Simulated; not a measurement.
# FeCo5: what a guessed cell relaxes into, part 2 of 2

Aim: relax a trial structure of FeCo5 and see where it ends.

DFT PBE, scalar-relativistic, plane waves, PAW. Earlier steps stand in the parts before.

**4. Relaxation on the finer mesh**

The end of the coarse run is made exact in the group found at a tolerance of 0.06 Å and reduced to its primitive cell.

input.yaml

```yaml
crystal:
  lattice:
    - [2.4988900966, 0.0, 0.0]
    - [0.0, 2.4988900966, 0.0]
    - [0.0, 0.0, 10.6757442725]
  atoms:
    - { symbol: Fe, position: [0.5, 0.5, 0.5], spin: 2.91 }
    - { symbol: Co, position: [0.0, 0.0, 0.6734820738], spin: 1.94 }
    - { symbol: Co, position: [0.5, 0.5, 0.8341849126], spin: 1.94 }
    - { symbol: Co, position: [0.0, 0.0, 0.0], spin: 1.94 }
    - { symbol: Co, position: [0.5, 0.5, 0.1658150874], spin: 1.94 }
    - { symbol: Co, position: [0.0, 0.0, 0.3265179262], spin: 1.94 }
basis:
  ecutwfc: 420
kpoints:
  mp_grid: { grid: [14, 14, 4] }
hamiltonian:
  xc: pbe
scf:
  occupations: { method: gaussian, width: 0.1 }
output:
  forces: true
  stress: true
  eigenvalues: true
  populations: true
  write_density: true
  write_potential: true
  elf: true
  volumetric_format: npy
magnetization:
  spin_polarized: true
relax:
  adjacent_minimum: "off"
  f_tol: 0.01
  max_steps: 80
  cell: { stress_tol: 0.05 }
```

On the command line:

```console
$ dft run input.yaml --threads 1 --pin off --max-ram 2560MiB --backend cpu --events-out ev --progress --plain --runs-dir out
```

The log of the run:

```text
Warning: RAYON_NUM_THREADS=1 ignored (pool sized by the plan → 1); use --threads N
Engine: dft, x86_64-unknown-linux-gnu
Pseudopotentials: kind: paw
Pseudopotential: Fe, paw, valence charge 16, recommended cutoff 420 eV (normal), Fe.paw
Pseudopotential: Co, paw, valence charge 17, recommended cutoff 420 eV (normal), Co.paw
Functional definition: PBE
  parameter kappa = 0.804
  parameter beta = 0.06672455060314922
  exchange = pbe_x(kappa = kappa, mu = beta*pi^2/3)
  correlation = pbe_c(beta = beta)
Crystal: 6 atoms, lattice volume = 66.664 Å³
Basis set: ecut = 420 eV, 1291 PW (Γ), exchange–correlation on 36×36×144 points (8 copies of the dense FFT grid, shifted against one another)
Bands: 69, of which v1, the nominal top of the filled ones, is band 51 counted from 1 (50 counted from 0)
Symmetry: 16 space group operations
Space group: P4/mmm (ITA 123), of the structure as read, at distance tolerance 4.1e-5 Å
Magnetic group: BNS 123.339 (UNI 999), of the structure as read, at distance tolerance 4.1e-5 Å
k-points: 108 of 784
Non-local potential: Fe, projectors of the file, l = 0: 3, l = 1: 2, l = 2: 3, l = 3: 1
Non-local potential: Co, projectors of the file, l = 0: 3, l = 1: 2, l = 2: 3, l = 3: 1
PAW form: soft (Blöchl's): semilocal exchange-correlation on the pseudo side does not see the compensation charge
PAW one-centre angular grid: Fe, 590 points (default); XC on 64 Gauss nodes
PAW one-centre angular grid: Co, 590 points (default); XC on 64 Gauss nodes
Initial density: superposition of atomic densities (chi_scale 0.1, normalization cell)
Starting moments: Σ|m| = 12.61 μB on 6 of 6 sites
Initial wavefunctions: pseudopotential atomic-orbital guess
Functional: x = pbe(κ = 0.804, μ = 0.2195149727645171), c = pbe(β = 0.06672455060314922)
SCF iter   1: F=—  HF=-30109.433459 eV  |F-HF|=—  |Δ(HF+E_count)|=         —  Δρ=9.10e-2 (↑3.99e-2 ↓9.10e-2)  dr2=6.64e0  dr2_m=4.94e-1  M=11.663 μB ∫|m|=12.030 μB  β_m=0.30  ethr=3.10e-3  ⟨swp⟩=5.1  Hψ=46282  notcnv=0  defer=421
Mixer restart at iter 1: flushing history
preconditioner: auto → Kerker (q_TF=auto, 2.924 Å⁻¹)  [metal: Δε(μ)=0.004 eV  Ē_g=8.862 eV  σ=0.100 eV  W_gap=0.02  n_scr=28 (ndim 8)  ℏωp=33.1 eV  f_vac=0.000  D(μ)=5.56/eV (n_scr^D=76)]
spin=Collinear: Kerker preconditioning applied to the charge; magnetization (m = ρ↑ − ρ↓) channel mixes plain (no charge-response kernel on spin).
SCF iter   2: F=—  HF=-30107.457327 eV  |F-HF|=—  |Δ(HF+E_count)|=    1.98e0  Δρ=3.80e-2 (↑1.45e-2 ↓3.80e-2)  dr2=5.37e-1  dr2_m=3.51e-1  M=11.633 μB ∫|m|=12.118 μB  β_m=0.37  ethr=3.10e-3  ⟨swp⟩=2.2  Hψ=23760  notcnv=0  defer=1650
SCF iter   3: F=—  HF=-30109.126920 eV  |F-HF|=—  |Δ(HF+E_count)|=    1.67e0  Δρ=1.77e-2 (↑1.77e-2 ↓1.19e-2)  dr2=6.50e-2  dr2_m=1.03e-1  M=11.444 μB ∫|m|=12.079 μB  β_m=0.57  ethr=5.31e-4  ⟨swp⟩=2.1  Hψ=18412  notcnv=0  defer=1651
SCF iter   4: F=—  HF=-30110.743179 eV  |F-HF|=—  |Δ(HF+E_count)|=         —  Δρ=1.70e-2 (↑9.15e-3 ↓1.70e-2)  dr2=2.63e-1  dr2_m=2.42e-2  M=11.000 μB ∫|m|=11.779 μB  β_m=0.57  ethr=6.43e-5  ⟨swp⟩=2.0  Hψ=28336  notcnv=0  defer=1650
SCF iter   5: F=—  HF=-30110.963375 eV  |F-HF|=—  |Δ(HF+E_count)|=   2.20e-1  Δρ=1.00e-2 (↑7.77e-3 ↓1.00e-2)  dr2=1.18e-1  dr2_m=7.92e-3  M=10.947 μB ∫|m|=11.753 μB  β_m=0.71  ethr=6.43e-5  ⟨swp⟩=2.0  Hψ=23292  notcnv=0  defer=1653
SCF iter   6: F=—  HF=-30111.101063 eV  |F-HF|=—  |Δ(HF+E_count)|=   1.38e-1  Δρ=7.13e-3 (↑5.51e-3 ↓7.13e-3)  dr2=8.51e-2  dr2_m=1.89e-3  M=10.858 μB ∫|m|=11.693 μB  β_m=0.67  ethr=6.43e-5  ⟨swp⟩=2.0  Hψ=24477  notcnv=0  defer=1677
SCF iter   7: F=—  HF=-30111.135198 eV  |F-HF|=—  |Δ(HF+E_count)|=   3.41e-2  Δρ=1.68e-3 (↑1.68e-3 ↓1.31e-3)  dr2=4.20e-3  dr2_m=4.12e-4  M=10.821 μB ∫|m|=11.678 μB  β_m=0.84  ethr=6.43e-5  ⟨swp⟩=2.0  Hψ=22230  notcnv=0  defer=1690
SCF iter   8: F=—  HF=-30111.138478 eV  |F-HF|=—  |Δ(HF+E_count)|=   3.28e-3  Δρ=1.12e-3 (↑6.46e-4 ↓1.12e-3)  dr2=1.58e-3  dr2_m=1.06e-4  M=10.811 μB ∫|m|=11.680 μB  β_m=0.85  ethr=4.16e-6  ⟨swp⟩=2.1  Hψ=21196  notcnv=0  defer=1694
SCF iter   9: F=—  HF=-30111.138475 eV  |F-HF|=—  |Δ(HF+E_count)|=   3.20e-6  Δρ=1.06e-3 (↑5.98e-4 ↓1.06e-3)  dr2=1.60e-3  dr2_m=4.95e-5  M=10.809 μB ∫|m|=11.679 μB  β_m=0.72  ethr=1.56e-6  ⟨swp⟩=2.1  Hψ=22222  notcnv=0  defer=1692
SCF iter  10: F=—  HF=-30111.138427 eV  |F-HF|=—  |Δ(HF+E_count)|=   4.78e-5  Δρ=3.82e-4 (↑1.74e-4 ↓3.82e-4)  dr2=1.49e-4  dr2_m=1.12e-5  M=10.804 μB ∫|m|=11.676 μB  β_m=0.81  ethr=1.56e-6  ⟨swp⟩=1.8  Hψ=17736  notcnv=0  defer=1692
SCF iter  11: F=—  HF=-30111.138440 eV  |F-HF|=—  |Δ(HF+E_count)|=   1.34e-5  Δρ=1.16e-4 (↑9.15e-5 ↓1.16e-4)  dr2=2.16e-5  dr2_m=3.33e-7  M=10.803 μB ∫|m|=11.675 μB  β_m=0.90  ethr=1.48e-7  ⟨swp⟩=2.0  Hψ=19576  notcnv=0  defer=1693
SCF iter  12: F=—  HF=-30111.138438 eV  |F-HF|=—  |Δ(HF+E_count)|=   1.84e-6  Δρ=1.53e-4 (↑8.15e-5 ↓1.53e-4)  dr2=2.91e-5  dr2_m=1.03e-6  M=10.804 μB ∫|m|=11.676 μB  β_m=0.90  ethr=2.14e-8  ⟨swp⟩=2.0  Hψ=25790  notcnv=0  defer=1693
SCF iter  13: F=—  HF=-30111.138437 eV  |F-HF|=—  |Δ(HF+E_count)|=   1.07e-6  Δρ=6.66e-5 (↑3.25e-5 ↓6.66e-5)  dr2=6.93e-6  dr2_m=4.14e-7  M=10.804 μB ∫|m|=11.676 μB  β_m=0.93  ethr=2.14e-8  ⟨swp⟩=2.0  Hψ=20686  notcnv=0  defer=1693
SCF iter  14: F=—  HF=-30122.614735 eV  |F-HF|=—  |Δ(HF+E_count)|=         —  Δρ=4.37e-1 (↑4.37e-1 ↓4.27e-1)  dr2=8.48e-2  dr2_m=1.14e2  M=-4.110 μB ∫|m|=8.440 μB  β_m=1.00  ethr=6.87e-9  ⟨swp⟩=2.1  Hψ=18290  notcnv=0  defer=1693
Mixer restart at iter 14: flushing history
SCF iter  15: F=—  HF=-30110.860770 eV  |F-HF|=—  |Δ(HF+E_count)|=    1.18e1  Δρ=6.24e-2 (↑3.39e-2 ↓6.24e-2)  dr2=3.24e-1  dr2_m=1.41e0  M=-4.956 μB ∫|m|=9.746 μB  β_m=0.93  ethr=4.95e-5  ⟨swp⟩=3.6  Hψ=37039  notcnv=0  defer=1699
SCF iter  16: F=—  HF=-30110.929261 eV  |F-HF|=—  |Δ(HF+E_count)|=   6.85e-2  Δρ=3.64e-2 (↑3.64e-2 ↓1.10e-2)  dr2=6.13e-1  dr2_m=1.43e-1  M=-5.268 μB ∫|m|=9.990 μB  β_m=0.97  ethr=4.95e-5  ⟨swp⟩=2.7  Hψ=33279  notcnv=0  defer=1997
SCF iter  17: F=—  HF=-30111.142431 eV  |F-HF|=—  |Δ(HF+E_count)|=   2.13e-1  Δρ=4.20e-2 (↑1.81e-2 ↓4.20e-2)  dr2=1.12e0  dr2_m=1.01e-1  M=-5.417 μB ∫|m|=10.331 μB  β_m=0.77  ethr=4.95e-5  ⟨swp⟩=3.9  Hψ=37052  notcnv=0  defer=1994
SCF iter  18: F=—  HF=-30110.742893 eV  |F-HF|=—  |Δ(HF+E_count)|=   4.00e-1  Δρ=5.01e-3 (↑5.01e-3 ↓3.79e-3)  dr2=3.47e-2  dr2_m=3.58e-3  M=-5.526 μB ∫|m|=10.332 μB  β_m=0.82  ethr=4.95e-5  ⟨swp⟩=2.6  Hψ=30675  notcnv=0  defer=1987
SCF iter  19: F=—  HF=-30110.744883 eV  |F-HF|=—  |Δ(HF+E_count)|=         —  Δρ=3.09e-3 (↑3.09e-3 ↓2.50e-3)  dr2=6.15e-3  dr2_m=2.53e-3  M=-5.547 μB ∫|m|=10.313 μB  ethr=3.43e-5  ⟨swp⟩=2.0  Hψ=23270  notcnv=0  defer=1987
Mixer restart at iter 19: flushing history
SCF iter  20: F=—  HF=-30111.138437 eV  |F-HF|=—  |Δ(HF+E_count)|=         —  Δρ=6.42e-5 (↑2.24e-5 ↓6.42e-5)  dr2=9.35e-6  dr2_m=4.19e-7  M=10.804 μB ∫|m|=11.676 μB  β_m=0.82  ethr=6.87e-9  ⟨swp⟩=3.1  Hψ=37612  notcnv=0  defer=1498
SCF iter  21: F=—  HF=-30111.138438 eV  |F-HF|=—  |Δ(HF+E_count)|=   1.97e-7  Δρ=7.87e-5 (↑5.61e-5 ↓7.87e-5)  dr2=8.06e-6  dr2_m=2.79e-7  M=10.804 μB ∫|m|=11.676 μB  β_m=0.59  ethr=6.87e-9  ⟨swp⟩=2.0  Hψ=23514  notcnv=0  defer=1498
SCF iter  22: F=—  HF=-30111.138437 eV  |F-HF|=—  |Δ(HF+E_count)|=   4.99e-7  Δρ=1.64e-5 (↑6.31e-6 ↓1.64e-5)  dr2=8.08e-8  dr2_m=6.60e-8  M=10.804 μB ∫|m|=11.676 μB  β_m=0.62  ethr=6.87e-9  ⟨swp⟩=2.0  Hψ=19459  notcnv=0  defer=1497
SCF iter  23: F=—  HF=-30111.138437 eV  |F-HF|=—  |Δ(HF+E_count)|=   3.34e-8  Δρ=1.43e-5 (↑2.46e-6 ↓1.43e-5)  dr2=1.53e-7  dr2_m=2.94e-8  M=10.804 μB ∫|m|=11.676 μB  β_m=0.62  ethr=8.00e-11  ⟨swp⟩=2.5  Hψ=23262  notcnv=0  defer=1497
SCF iter  24: F=—  HF=-30111.138437 eV  |F-HF|=—  |Δ(HF+E_count)|=   2.65e-8  Δρ=6.71e-6 (↑4.33e-6 ↓6.71e-6)  dr2=9.85e-8  dr2_m=7.79e-9  M=10.804 μB ∫|m|=11.676 μB  β_m=0.55  ethr=8.00e-11  ⟨swp⟩=2.0  Hψ=24060  notcnv=0  defer=1497
SCF iter  25: F=—  HF=-30111.138437 eV  |F-HF|=—  |Δ(HF+E_count)|=   2.28e-9  Δρ=4.71e-6 (↑1.15e-6 ↓4.71e-6)  dr2=4.23e-8  dr2_m=3.58e-9  M=10.804 μB ∫|m|=11.676 μB  β_m=0.57  ethr=8.00e-11  ⟨swp⟩=1.2  Hψ=14963  notcnv=0  defer=1497
SCF iter  26: F=-30111.138437 eV  HF=-30111.138437 eV  |F-HF|=2.03e-9  |Δ(HF+E_count)|=  4.55e-10  Δρ=1.04e-6 (↑4.75e-7 ↓1.04e-6)  dr2=2.26e-9  dr2_m=1.15e-10  M=10.804 μB ∫|m|=11.676 μB  ethr=4.19e-11  ⟨swp⟩=10.5  Hψ=91816  notcnv=0
SCF 1 converged in 26 iterations: F = -30111.138437 eV  dr2 = 2.26e-9
relax step   1: F+E_penalty+E_count = -30111.13843724 eV  Δ(F+E_penalty+E_count) = +0.000e0 eV  max|allowed force component| = 4.903e-2 eV/Å  Δτ_max = 0.0000 Å  P = -0.671 GPa  Ω = 66.664 Å³  (26 SCF iters, dr2 threshold 1.00e-7 eV, accepted)
[... 16 lines left out ...]
relax step   2: F+E_penalty+E_count = -30111.13919283 eV  Δ(F+E_penalty+E_count) = -7.556e-4 eV  max|allowed force component| = 3.342e-2 eV/Å  Δτ_max = 0.0023 Å  P = -0.300 GPa  Ω = 66.531 Å³  energy of the carried Pulay correction = +1.387e-4 eV  (9 SCF iters, dr2 threshold 6.00e-7 eV, accepted)
[... 15 lines left out ...]
relax step   3: F+E_penalty+E_count = -30111.13961372 eV  Δ(F+E_penalty+E_count) = -4.209e-4 eV  max|allowed force component| = 3.831e-3 eV/Å  Δτ_max = 0.0038 Å  P = +0.029 GPa  Ω = 66.407 Å³  energy of the carried Pulay correction = +2.688e-4 eV  (11 SCF iters, dr2 threshold 3.24e-7 eV, accepted)
[... 15 lines left out ...]
relax step   4: F+E_penalty+E_count = -30111.13961162 eV  Δ(F+E_penalty+E_count) = +2.095e-6 eV  max|allowed force component| = 8.021e-4 eV/Å  Δτ_max = 0.0003 Å  P = +0.003 GPa  Ω = 66.414 Å³  energy of the carried Pulay correction = +2.610e-4 eV  (11 SCF iters, dr2 threshold 1.12e-8 eV, accepted)
[... 30 lines left out ...]
relax step   5: F+E_penalty+E_count = -30111.13936525 eV  Δ(F+E_penalty+E_count) = +2.464e-4 eV  max|allowed force component| = 8.258e-4 eV/Å  Δτ_max = 0.0000 Å  P = -0.002 GPa  Ω = 66.414 Å³  stress off target by 1.43e-2 GPa  SCF on the basis re-selected at this cell (its energy is not comparable with the rows above)  (24 SCF iters)
basis re-selected at this cell: Δ(F+E_penalty+E_count) = +2.464e-4 eV, ΔP = -0.005 GPa vs the last step (what re-selecting the basis moved, of the pressure what is left beyond the Pulay correction that the steps carried, after the strain that the cell walked since its last selection, with what the two solves' SCF thresholds leave and, on support functions, any second-order correction that the steps lacked; it is no measure of the basis error at this ecutwfc). This SCF's stress stands 1.43e-2 GPa from its target on what of the cell is left free (relax.cell.stress_tol is 5.00e-2 GPa) and its largest allowed force component is 8.26e-4 eV/Å (relax.f_tol is 1.00e-2 eV/Å): within both
SCF converged after 24 iterations
Magnetization: 10.7724 μB (55.8862 up, 45.1138 down)
Absolute magnetization: 11.6400 μB (∫|ρ↑−ρ↓|, with the PAW one-centre terms)
Spin contamination: 0.1781 ħ² per cell (⟨S²⟩ above its minimum at these occupations)
Per-site moments (μB) at R_I (Å): [(2.5721302838139004, 1.0288328385905674), (1.6808510375959924, 1.0169844872923162), (1.7320536857287485, 1.0169844872923162), (1.758452376326718, 1.0288328385905674), (1.7320536857287485, 1.016984487292316), (1.6808510375959917, 1.016984487292316)]
Free energy (F): -30111.139365 eV
Harris-Foulkes:  -30111.139365 eV  (|F-HF|=3.64e-12)
Internal energy: -30111.106938 eV  (E = F + TS)
E sigma→0 (E₀):  -30111.123152 eV
Entropy (-TS):   -0.032427 eV (-5.405 meV/atom)
Fermi energy:    18.516216 eV
--- Per-component energies (eV) ---
  E_band       = -1456.295979
  E_kinetic    = 2616.318982
  E_local      = -16441.936320  (includes V_loc(G=0)·N_el)
  E_nonlocal   = 2490.725417
  E_hartree    = 6898.853142
  E_xc         = -912.210870
  E_vxc        = -1176.770902  (∫ρ·V_xc dr)
  E_paw        = -8942.781550  (= ΣΔE_a)
  E_vpaw       = -2742.340426  (= ΣTr[D̂ρ^β])
  E_aug_tail   = 0.001048  (compensation charges beyond the density's cutoff)
  E_ewald      = -15820.076786
  E_smearing   = -0.032427  (= −TS)
  E_closure    = 0.000000  (closes the sum)
  Σ components = -30111.139365   (vs F -30111.139365, Δ=0.00e0)
--- Forces (eV/Å), atoms counted from 1 ---
  atom   1  Fe     0.00000000     0.00000000     0.00000000
  atom   2  Co     0.00000000     0.00000000     0.00082584
  atom   3  Co     0.00000000     0.00000000    -0.00002898
  atom   4  Co     0.00000000     0.00000000     0.00000000
  atom   5  Co     0.00000000     0.00000000     0.00002898
  atom   6  Co     0.00000000     0.00000000    -0.00082584
  max |Σ_I F_I| component: 1.99e-29 eV/Å
--- Stress (GPa, compression-positive) ---
       -0.010806       0.000000       0.000000
        0.000000      -0.010806       0.000000
        0.000000       0.000000       0.014313
  P = ⅓ Tr σ = -0.0024 GPa (-0.024 kbar)
--- Band table (eV; the first three rows and the last of 216) ---
  k-point 0 ↑: bands = ["-77.7164", "-77.6652", "-77.6543", "-77.5312", "-77.5312", "-69.8271", "-41.0582", "-40.9725", "-40.8976", "-40.8976", "-40.8728", "-40.8283", "-40.8283", "-40.8077", "-40.8077", "-40.7346", "-40.7277", "-40.7058", "-40.7058", "-40.7052", "-40.7052", "-35.9161", "-35.7101", "-35.7101", "9.4939", "10.8102", "10.9648", "13.1549", "13.1976", "13.2723", "13.8801", "14.2835", "14.4195", "15.2511", "15.3475", "15.8135", "15.8237", "15.8237", "16.2342", "16.2342", "16.3173", "16.3706", "16.3706", "16.4463", "16.8112", "16.8228", "17.0046", "17.0102", "17.1320", "17.2508", "17.3502", "17.3502", "17.3874", "17.3874", "17.4578", "17.4637", "17.7005", "18.0613", "18.0613", "20.7940", "27.7532", "33.1759", "33.1759", "33.5881", "33.8796", "35.1909", "35.1909", "35.4086", "35.4086"]
[... 3 lines left out ...]
--- Relaxed structure (4 steps of the walk, 4 accepted, 1 SCFs on fresh bases) ---
  F+E_penalty+E_count = -30111.13936525 eV   max|allowed force component| = 8.258e-4 eV/Å   (the final SCF, on the basis selected at the relaxed cell)
  cell:  # Å, volume = 66.4142 Å³
    - [2.494140214765012, -1.8545711928189203e-36, 0.0]
    - [-1.8545711928189203e-36, 2.494140214765012, 0.0]
    - [0.0, 0.0, 10.676259959197692]
  atoms:
    - { symbol: Fe, position: [0.5, 0.5, 0.49999999999999994] }
    - { symbol: Co, position: [-1.5454424262819693e-35, 3.575090028330854e-36, 0.6728971276521709] }
    - { symbol: Co, position: [0.5, 0.5, 0.8342610497917815] }
    - { symbol: Co, position: [-1.6207074795099872e-35, 3.876150241242926e-36, 0.0] }
    - { symbol: Co, position: [0.5, 0.5, 0.1657389502082185] }
    - { symbol: Co, position: [-1.1239581282050685e-35, 2.145054016998512e-36, 0.327102872347829] }
--- Löwdin populations: 6 sites ---
  site symbol       q [e]    m [muB]
     0     Fe     15.7733     2.6272
     1     Co     16.7733     1.6704
     2     Co     16.7753     1.7220
     3     Co     16.7683     1.7509
     4     Co     16.7753     1.7220
     5     Co     16.7733     1.6704
  spilling = 0.013477 (of n_electrons = 101.000000)
```

It took 10 min on 1 thread of Intel Xeon Platinum 8259CL at 2.50GHz (Skylake/Cascade Lake), shared host; peak memory 1.3 GiB.

The steps of the relaxation:

| step | energy from step 1 (eV/cell) | largest force component (eV/Å) | pressure (GPa) | volume (Å³) |
| --- | --- | --- | --- | --- |
| 1 | 0.0000 | 0.0490 | -0.67 | 66.66 |
| 2 | -0.0008 | 0.0334 | -0.30 | 66.53 |
| 3 | -0.0012 | 0.0038 | 0.03 | 66.41 |
| 4 | -0.0012 | 0.0008 | 0.00 | 66.41 |
| 5 | -0.0009 | 0.0008 | 0.00 | 66.41 |

Step 1 is the start. Step 5 repeats the geometry before it on a plane-wave basis chosen anew for that cell, so its energy need not be comparable with the rows above.

|  | before | after | change |
| --- | --- | --- | --- |
| a (Å) | 2.499 | 2.494 | -0.2 % |
| b (Å) | 2.499 | 2.494 | -0.2 % |
| c (Å) | 10.676 | 10.676 | 0.0 % |
| volume (Å³/atom) | 11.11 | 11.07 | -0.4 % |
| shortest distance (Å) | 2.463 | 2.465 | +0.1 % |
| space group (0.01 Å) | P4/mmm | P4/mmm | same |

The run keeps the 16 symmetry operations of the start, so it could not have lowered the symmetry.

By site:

```csv
atom,moment in the atom's sphere (μB),Löwdin electrons
Fe1,2.57,15.77
Co2,1.68,16.77
Co3,1.73,16.78
Co4,1.76,16.77
Co5,1.73,16.78
Co6,1.68,16.77
```

The Löwdin counts miss 1.36 of the 101 electrons, which the atomic orbitals do not span, so they are no charges.

Density in a lattice plane of the grid's cell (edges 2.49 and 10.68 Å, at 0.500 of the third edge), which holds Fe and Co.

Ten even steps from ' ' (0.19 e/Å³) to '@' (35.32 e/Å³):
```
            
            
    ::@@::  
    ..==..  
            
            
            
            
      ..    
    --%%--  
      ..    
            
            
            
            
    ..==..  
    ::@@::  
            
            
            
```
Columns run along the first of these edges and rows up along the second, over one cell in 6 and 20 even steps from the bottom left corner. Atoms in the plane (fractional): Fe at (0.50, 0.50), Co at (0.50, 0.83), Co at (0.50, 0.17).

ELF in the same plane.

Ten even steps from '0' (0.16) to '9' (0.96):
```
121012
200100
106960
103730
210001
111111
111111
220002
202420
105850
202420
220002
111111
111111
210001
103730
106960
200100
121012
111111
```
Columns run along the first of these edges and rows up along the second, over one cell in 6 and 20 even steps from the bottom left corner. Atoms in the plane (fractional): Fe at (0.50, 0.50), Co at (0.50, 0.83), Co at (0.50, 0.17).

Both are smooth fields of the valence electrons: close to the nuclei they are not physical.

Spin density (up less down) in a lattice plane of the grid's cell (edges 2.49 and 10.68 Å, at 0.500 of the third edge), which holds Fe and Co.

Ten even steps from ' ' (-0.03 e/Å³) to '@' (5.93 e/Å³):
```
            
            
    ..##..  
      --    
            
            
            
            
      ::    
    --@@--  
      ::    
            
            
            
            
      --    
    ..##..  
            
            
            
```
Columns run along the first of these edges and rows up along the second, over one cell in 6 and 20 even steps from the bottom left corner. Atoms in the plane (fractional): Fe at (0.50, 0.50), Co at (0.50, 0.83), Co at (0.50, 0.17).

**5. Summary of results**

This closing draws on all 2 parts. Changes of volume or cell count from the first structure of part 1.

| quantity | value |
| --- | --- |
| symmetry at the end (tolerance 0.05 Å) | space group P4/mmm (No. 123) |
| conventional cell | a = 2.494 Å, b = 2.494 Å, c = 10.676 Å, α = 90.00°, β = 90.00°, γ = 90.00° |
| volume | 11.07 Å³/atom |
| energy over the elements | +0.02 eV/atom |
| gap on the mesh | none (metal) |
| total moment | 10.77 μB/cell |

**Reading.** The space group P4/mmm (No. 123) is kept, and the volume per atom grows by 4.4 % from the first guess. The formation energy of this structure is too near zero to say whether it is bound against the elements. No finished test with a distortion of lower symmetry is shown, so the end may be a saddle point. 
